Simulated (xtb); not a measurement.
**C2HBrFS− (SMILES F/C([S-])=C\Br) at GFN1-xTB**

Aim: the vertical singlet–triplet gap of C2HBrFS− at GFN1-xTB, from 2 runs. 

The calculation is run with xtb 6.7.1.

2 further runs of the same task are left out: 2 set aside as unsound or not needed.

## Step 1: The system as given

C2HBrFS− has 6 atoms, charge -1, and is taken as a singlet. As SMILES, `F/C([S-])=C\Br`. Geometry: relaxed at GFN2-xTB.

Bond lengths: F1–C2 1.375 Å, C2–S3 1.680 Å, C2–C4 1.341 Å, C4–Br5 1.914 Å, C4–H6 1.072 Å. Angles: F1–C2–S3 118.1°, F1–C2–C4 117.9°, S3–C2–C4 124.0°, C2–C4–Br5 123.9°, C2–C4–H6 122.3°, Br5–C4–H6 113.8°.

## Step 2: Energy and forces at GFN1-xTB

File detailed.inp:

```
$chrg -1
$spin 0
$end
```

File struc.tmol:

```
$coord
      0.541104178525     -2.751724696374     -1.723014485911  f
      0.592599215421     -1.113823475116      0.293304391803  c
      2.015222836562     -2.074994873884      2.963770864818  s
     -0.497923936578      1.156247826614      0.007710082588  c
     -2.117286944553      2.250758300736     -3.035693841121  br
     -0.533715349378      2.533555815286      1.493922987823  h
$end
```

Started as:

```bash
$ xtb struc.tmol --json --grad -I detailed.inp --gfn 1 > run.log
```

Output, shortened:

```text
* xtb version 6.7.1
[...]
          :  # basis functions                  34          :
[...]
          :  # electrons                        30          :
[...]
          :  Hamiltonian                  GFN1-xTB          :
[...]
          :  net charge                         -1          :
          :  unpaired electrons                  0          :
[...]
   *** convergence criteria satisfied after 11 iterations ***
[...]
         ::                     SUMMARY                     ::
         :::::::::::::::::::::::::::::::::::::::::::::::::::::
         :: total energy             -17.671069426757 Eh    ::
         :: gradient norm              0.026383693775 Eh/a0 ::
         :: HOMO-LUMO gap              3.242970515451 eV    ::
         ::.................................................::
         :: SCC energy               -17.766885368626 Eh    ::
         :: -> electrostatic           0.152704132431 Eh    ::
         :: repulsion energy           0.098188093508 Eh    ::
         :: dispersion energy         -0.002372151640 Eh    ::
         :: halogen bond corr.        -0.000000000000 Eh    ::
         :: add. restraining           0.000000000000 Eh    ::
         :: total charge              -1.000000000000 e     ::
         :::::::::::::::::::::::::::::::::::::::::::::::::::::
[...]
        15        2.0000           -0.1408011              -3.8314 (HOMO)
        16                         -0.0216241              -0.5884 (LUMO)
[...]
     #   Z sym  total        # sym  WBO       # sym  WBO       # sym  WBO
 ---------------------------------------------------------------------------
     1   9 f    0.986 --     2 c    0.860
     2   6 c    3.850 --     4 c    1.630     3 s    1.312     1 f    0.860
     3  16 s    1.665 --     2 c    1.312     4 c    0.193
     4   6 c    3.849 --     2 c    1.630     5 br   0.994     6 h    0.986
                             3 s    0.193
     5  35 br   1.138 --     4 c    0.994
     6   1 h    1.031 --     4 c    0.986
 ---------------------------------------------------------------------------
[...]
          | TOTAL ENERGY              -17.671069426757 Eh   |
          | GRADIENT NORM               0.026383693775 Eh/α |
          | HOMO-LUMO GAP               3.242970515451 eV   |
           -------------------------------------------------
[...]
```

Standard error:

```text
normal termination of xtb
```

Run time: 0.044 s. Hardware: 1 thread of Intel Xeon Platinum 8375C at 2.90GHz (Ice Lake), shared host.

## Step 3: The triplet

File start.xyz:

```xyz
6

F      0.28634    -1.45615    -0.91178
C      0.31359    -0.58941     0.15521
S      1.06641    -1.09804     1.56836
C     -0.26349     0.61186     0.00408
Br    -1.12042     1.19105    -1.60642
H     -0.28243     1.34070     0.79055
```

Started as:

```bash
$ xtb -c -1 --uhf 2 --gfn 1 --grad -- start.xyz > run.log 2> xtb.err
```

Output, shortened:

```text
* xtb version 6.7.1
[...]
          :  # basis functions                  34          :
[...]
          :  # electrons                        30          :
[...]
          :  Hamiltonian                  GFN1-xTB          :
[...]
          :  net charge                         -1          :
          :  unpaired electrons                  2          :
[...]
   *** convergence criteria satisfied after 21 iterations ***
[...]
         ::                     SUMMARY                     ::
         :::::::::::::::::::::::::::::::::::::::::::::::::::::
         :: total energy             -17.537490804274 Eh    ::
         :: gradient norm              0.110355294190 Eh/a0 ::
         :: HOMO-LUMO gap              0.030234001683 eV    ::
         ::.................................................::
         :: SCC energy               -17.633306746145 Eh    ::
         :: -> electrostatic           0.145664503527 Eh    ::
         :: repulsion energy           0.098188093511 Eh    ::
         :: dispersion energy         -0.002372151640 Eh    ::
         :: halogen bond corr.        -0.000000000000 Eh    ::
         :: add. restraining           0.000000000000 Eh    ::
         :: total charge              -1.000000000000 e     ::
         :::::::::::::::::::::::::::::::::::::::::::::::::::::
[...]
        16        0.6422           -0.0029288              -0.0797 (HOMO)
        17        0.3578           -0.0018177              -0.0495 (LUMO)
[...]
     #   Z sym  total        # sym  WBO       # sym  WBO       # sym  WBO
 ---------------------------------------------------------------------------
     1   9 F    0.953 --     2 C    0.853
     2   6 C    3.465 --     3 S    1.325     4 C    1.267     1 F    0.853
     3  16 S    1.653 --     2 C    1.325     5 Br   0.141     4 C    0.110
     4   6 C    3.455 --     2 C    1.267     5 Br   1.072     6 H    0.985
                             3 S    0.110
     5  35 Br   1.245 --     4 C    1.072     3 S    0.141
     6   1 H    1.029 --     4 C    0.985
 ---------------------------------------------------------------------------
[...]
          | TOTAL ENERGY              -17.537490804274 Eh   |
          | GRADIENT NORM               0.110355294190 Eh/α |
          | HOMO-LUMO GAP               0.030234001683 eV   |
           -------------------------------------------------
[...]
```

Standard error:

```text
normal termination of xtb
```

Run time: 0.061 s. Hardware: 1 thread of Intel Xeon Platinum 8375C at 2.90GHz (Ice Lake), shared host.

## Step 4: Summary of results

Level: GFN1-xTB.

```
                                        quantity         value
                           singlet: total energy  -17.67107 Eh
                            singlet: HOMO energy      -3.83 eV
                            singlet: LUMO energy      -0.59 eV
                          singlet: HOMO–LUMO gap       3.24 eV
                      singlet: dispersion energy  -6.23 kJ/mol
               singlet: largest force on an atom    1.089 eV/Å
                           triplet: total energy  -17.53749 Eh
            triplet: HOMO energy (partly filled)      -0.08 eV
                            triplet: LUMO energy      -0.05 eV
                      triplet: dispersion energy  -6.23 kJ/mol
               triplet: largest force on an atom    3.884 eV/Å
vertical energy of the triplet above the singlet      3.635 eV
```

**Reading.** The method runs without spin polarisation, so open shells lack the exchange term that lowers high spin: such gaps come out too high and can have the wrong sign. The largest force (singlet) is 1.09 eV/Å: the shape isn't a stationary point for this species at this level. At this shape the triplet lies 3.63 eV (351 kJ/mol) above the singlet. For an anion a state so high probably lies above electron detachment. Mulliken charges (singlet) run from -0.57 on S3 to +0.29 on C2.
